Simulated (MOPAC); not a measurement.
# C6H5NO (nitrosobenzene): PM3, part 2 of 2

MOPAC 23.2.5. Earlier steps stand in the parts before.

### Step 3. The doublet cation: a single-point energy at PM3

The input, mol.mop:

```
PM3 DOUBLET 1SCF DISP CHARGE=1 AUX(PRECISION=6) THREADS=1


O      0.482124 +1    -1.946482 +1     2.648767 +1
N     -0.125049 +1    -0.983114 +1     2.344507 +1
C     -0.049594 +1    -0.425592 +1     0.994360 +1
C     -0.785990 +1     0.743007 +1     0.770976 +1
C     -0.767076 +1     1.334068 +1    -0.487263 +1
C     -0.022275 +1     0.766934 +1    -1.516531 +1
C      0.708238 +1    -0.396214 +1    -1.292310 +1
C      0.698863 +1    -0.997105 +1    -0.039323 +1
H     -1.375015 +1     1.193413 +1     1.579559 +1
H     -1.341385 +1     2.248968 +1    -0.668064 +1
H     -0.010988 +1     1.236602 +1    -2.505991 +1
H      1.292654 +1    -0.840073 +1    -2.105336 +1
H      1.277072 +1    -1.914033 +1     0.130935 +1
```

Run with:

```
$ mopac mol.mop
```

mol.out:

```text
MOPAC v23.2.5
PM3 CALCULATION RESULTS

 *  PM3        - The PM3 Hamiltonian to be used
 *  DOUBLET    - SPIN STATE DEFINED AS A DOUBLET
 *
 *
 *
 *                 CHARGE ON SYSTEM = +1
 *
 *
 *
 *  1SCF       - DO 1 SCF AND THEN STOP
 *  THREADS=1  - MULTI-THREADING NOT USED
 *  AUX        - OUTPUT AUXILIARY INFORMATION
 *  DISP       - PRINT DISPERSION AND HYDROGEN BOND ENERGIES
PM3 DOUBLET 1SCF DISP CHARGE=1 AUX(PRECISION=6) THREADS=1

   ATOM   CHEMICAL          X               Y               Z
  NUMBER   SYMBOL      (ANGSTROMS)     (ANGSTROMS)     (ANGSTROMS)

     1       O          0.48212400  *  -1.94648200  *   2.64876700  *
     2       N         -0.12504900  *  -0.98311400  *   2.34450700  *
     3       C         -0.04959400  *  -0.42559200  *   0.99436000  *
     4       C         -0.78599000  *   0.74300700  *   0.77097600  *
     5       C         -0.76707600  *   1.33406800  *  -0.48726300  *
     6       C         -0.02227500  *   0.76693400  *  -1.51653100  *
     7       C          0.70823800  *  -0.39621400  *  -1.29231000  *
     8       C          0.69886300  *  -0.99710500  *  -0.03932300  *
     9       H         -1.37501500  *   1.19341300  *   1.57955900  *
    10       H         -1.34138500  *   2.24896800  *  -0.66806400  *
    11       H         -0.01098800  *   1.23660200  *  -2.50599100  *
    12       H          1.29265400  *  -0.84007300  *  -2.10533600  *
    13       H          1.27707200  *  -1.91403300  *   0.13093500  *

          CARTESIAN COORDINATES

    NO.       ATOM           X           Y           Z

     1         O          0.4821     -1.9465      2.6488
     2         N         -0.1250     -0.9831      2.3445
     3         C         -0.0496     -0.4256      0.9944
     4         C         -0.7860      0.7430      0.7710
     5         C         -0.7671      1.3341     -0.4873
     6         C         -0.0223      0.7669     -1.5165
     7         C          0.7082     -0.3962     -1.2923
     8         C          0.6989     -0.9971     -0.0393
     9         H         -1.3750      1.1934      1.5796
    10         H         -1.3414      2.2490     -0.6681
    11         H         -0.0110      1.2366     -2.5060
    12         H          1.2927     -0.8401     -2.1053
    13         H          1.2771     -1.9140      0.1309

           Empirical Formula: C6 H5 N O  =    13 atoms

      MOLECULAR POINT GROUP   :   Cs

 DOUBLET STATE CALCULATION

          UHF CALCULATION, NO. OF ALPHA ELECTRONS =   20
                           NO. OF BETA  ELECTRONS =   19

 -------------------------------------------------------------------------------
 PM3 DOUBLET 1SCF DISP CHARGE=1 AUX(PRECISION=6) THREADS=1

     1SCF WAS SPECIFIED, SO BFGS WAS NOT USED
     SCF FIELD WAS ACHIEVED

                              PM3 CALCULATION

          FINAL HEAT OF FORMATION =        245.19422 KCAL/MOL =    1025.89261 KJ/MOL

          TOTAL ENERGY            =     -28417.79123 KCAL/MOL = ELECTRONIC ENERGY + CORE-CORE REPULSION
          ENERGY OF ATOMS         =      28662.98545 KCAL/MOL
                              SUM =        245.19422 KCAL/MOL
          DISPERSION ENERGY       =          0.00000 KCAL/MOL
                              SUM =        245.19422 KCAL/MOL = FINAL HEAT OF FORMATION

          TOTAL ENERGY            =      -1232.31206 EV
          ELECTRONIC ENERGY       =      -5060.87063 EV
          CORE-CORE REPULSION     =       3828.55857 EV
          COSMO AREA              =        138.86 SQUARE ANGSTROMS
          COSMO VOLUME            =        129.95 CUBIC ANGSTROMS

          IONIZATION POTENTIAL    =         14.854418 EV
          ALPHA SOMO LUMO (EV)    =        -14.854 -7.601
          BETA  SOMO LUMO (EV)    =        -14.855 -8.042
          NO. OF ALPHA ELECTRONS  =         20
          NO. OF BETA  ELECTRONS  =         19
          MOLECULAR WEIGHT        =        107.1116         POINT GROUP:  Cs

          MOLECULAR DIMENSIONS (Angstroms)

            Atom       Atom       Distance
            H    11    O     1     6.07838
            H    12    H     9     4.62935
            O     1    N     2     0.02725

          SCF CALCULATIONS        =          1

          WALL-CLOCK TIME         =      0.031 SECONDS
          COMPUTATION TIME        =      0.028 SECONDS

   ATOM   CHEMICAL          X               Y               Z
  NUMBER   SYMBOL      (ANGSTROMS)     (ANGSTROMS)     (ANGSTROMS)

     1       O          0.48212400  *  -1.94648200  *   2.64876700  *
     2       N         -0.12504900  *  -0.98311400  *   2.34450700  *
     3       C         -0.04959400  *  -0.42559200  *   0.99436000  *
     4       C         -0.78599000  *   0.74300700  *   0.77097600  *
     5       C         -0.76707600  *   1.33406800  *  -0.48726300  *
     6       C         -0.02227500  *   0.76693400  *  -1.51653100  *
     7       C          0.70823800  *  -0.39621400  *  -1.29231000  *
     8       C          0.69886300  *  -0.99710500  *  -0.03932300  *
     9       H         -1.37501500  *   1.19341300  *   1.57955900  *
    10       H         -1.34138500  *   2.24896800  *  -0.66806400  *
    11       H         -0.01098800  *   1.23660200  *  -2.50599100  *
    12       H          1.29265400  *  -0.84007300  *  -2.10533600  *
    13       H          1.27707200  *  -1.91403300  *   0.13093500  *

                             CARTESIAN COORDINATES

   1    O        0.482124000    -1.946482000     2.648767000
   2    N       -0.125049000    -0.983114000     2.344507000
   3    C       -0.049594000    -0.425592000     0.994360000
   4    C       -0.785990000     0.743007000     0.770976000
   5    C       -0.767076000     1.334068000    -0.487263000
   6    C       -0.022275000     0.766934000    -1.516531000
   7    C        0.708238000    -0.396214000    -1.292310000
   8    C        0.698863000    -0.997105000    -0.039323000
   9    H       -1.375015000     1.193413000     1.579559000
  10    H       -1.341385000     2.248968000    -0.668064000
  11    H       -0.010988000     1.236602000    -2.505991000
  12    H        1.292654000    -0.840073000    -2.105336000
  13    H        1.277072000    -1.914033000     0.130935000

           Empirical Formula: C6 H5 N O  =    13 atoms

      MOLECULAR POINT GROUP   :   Cs

          ALPHA EIGENVALUES
 -45.27476 -43.54315 -35.55166 -34.75617 -29.66937 -27.00235 -26.69763 -24.78884
 -22.99205 -22.97334 -21.94564 -21.23922 -19.80196 -19.72694 -18.52029 -17.99521
 -17.50987 -17.19500 -15.29752 -14.85442  -7.60108  -4.83733  -4.56112  -4.14697
  -2.28780  -2.11047  -1.87121  -1.50211  -1.06188  -0.79148  -0.65007  -0.38260
  -0.11421   0.00771   0.38954   1.11610   1.12769

           BETA EIGENVALUES
 -45.11850 -43.38774 -35.39760 -34.74462 -29.32357 -26.91144 -26.41229 -24.54548
 -22.63497 -22.07131 -21.80412 -20.59583 -19.76543 -19.71844 -18.50370 -17.74366
 -17.38064 -15.23996 -14.85486  -8.04165  -7.28248  -4.79672  -4.57382  -3.44585
  -2.29022  -2.02770  -1.82288  -1.50621  -0.97410  -0.71307  -0.57726  -0.23092
  -0.10180   0.19494   0.40551   1.11935   1.13689

              NET ATOMIC CHARGES AND DIPOLE CONTRIBUTIONS

  ATOM NO.   TYPE          CHARGE      No. of ELECS.   s-Pop       p-Pop
    1          O          -0.030670        6.0307     1.90641     4.12426
    2          N           0.715746        4.2843     1.43791     2.84635
    3          C          -0.290835        4.2908     1.20891     3.08192
    4          C           0.018800        3.9812     1.18041     2.80079
    5          C          -0.100075        4.1001     1.18865     2.91143
    6          C           0.059557        3.9404     1.18857     2.75187
    7          C          -0.094597        4.0946     1.18795     2.90665
    8          C           0.018756        3.9812     1.17649     2.80475
    9          H           0.136497        0.8635     0.86350
   10          H           0.147220        0.8528     0.85278
   11          H           0.136742        0.8633     0.86326
   12          H           0.148594        0.8514     0.85141
   13          H           0.134266        0.8657     0.86573
 DIPOLE           X         Y         Z       TOTAL
 POINT-CHG.    -0.653    -0.037     1.868     1.979
 HYBRID         0.226    -0.310    -0.006     0.383
 SUM           -0.427    -0.347     1.861     1.941

          ATOMIC ORBITAL ELECTRON POPULATIONS

     Atom    s        px        py        pz
    1  O   1.90641   1.36367   1.24749   1.51310
    2  N   1.43791   0.89647   0.91963   1.03025
    3  C   1.20891   1.14400   1.05563   0.88230
    4  C   1.18041   0.91183   0.89938   0.98958
    5  C   1.18865   0.98294   1.00096   0.92753
    6  C   1.18857   0.86081   0.90802   0.98304
    7  C   1.18795   0.98316   0.96097   0.96252
    8  C   1.17649   0.91717   0.96945   0.91813
    9  H   0.86350
   10  H   0.85278
   11  H   0.86326
   12  H   0.85141
   13  H   0.86573

                    (SZ)    =    0.500000
                    (S**2)  =    0.761794

          ATOMIC ORBITAL SPIN POPULATIONS

    Atom   Total    s     px     py     pz
         Atomic
    1  O  0.4590  0.001  0.108  0.022  0.328
    2  N  0.4760  0.141  0.113  0.061  0.162
    3  C  0.1173  0.021  0.016  0.017  0.063
    4  C -0.0624 -0.005 -0.030 -0.019 -0.008
    5  C  0.0509  0.004  0.025  0.014  0.008
    6  C -0.0638 -0.004 -0.033 -0.019 -0.008
    7  C  0.0473  0.003  0.022  0.013  0.008
    8  C -0.0309 -0.001 -0.020 -0.011  0.001
    9  H  0.0062  0.006
   10  H -0.0036 -0.004
   11  H  0.0044  0.004
   12  H -0.0015 -0.002
   13  H  0.0012  0.001

 *                    *
 * JOB ENDED NORMALLY *
 *                    *

 TOTAL JOB TIME:             0.04 SECONDS

 == MOPAC DONE ==
```

It took 0.06 s on 1 thread of Arm Neoverse N1, shared host.

### Step 4. Outcome

This closing draws on all 2 parts.

Level: PM3.

```
                                          quantity           value
                     run 2, PM3: heat of formation   39.1 kcal/mol
            run 2, PM3: lowest harmonic wavenumber         77 cm⁻¹
           run 2, PM3: highest harmonic wavenumber       3076 cm⁻¹
                     run 2, PM3: zero-point energy    254.4 kJ/mol
                      doublet cation: total energy    -45.28663 Eh
        doublet cation: HOMO energy (over α and β)       -14.85 eV
        doublet cation: LUMO energy (over α and β)        -8.04 eV
                 doublet cation: heat of formation  245.2 kcal/mol
                              doublet cation: ⟨S²⟩           0.762
vertical ionisation energy (to the doublet cation)        8.939 eV
```

What this shows: The vertical ionisation energy comes to 8.94 eV (206 kcal/mol). All 33 modes (run 2, PM3) are real, so the shape is a minimum at this level.
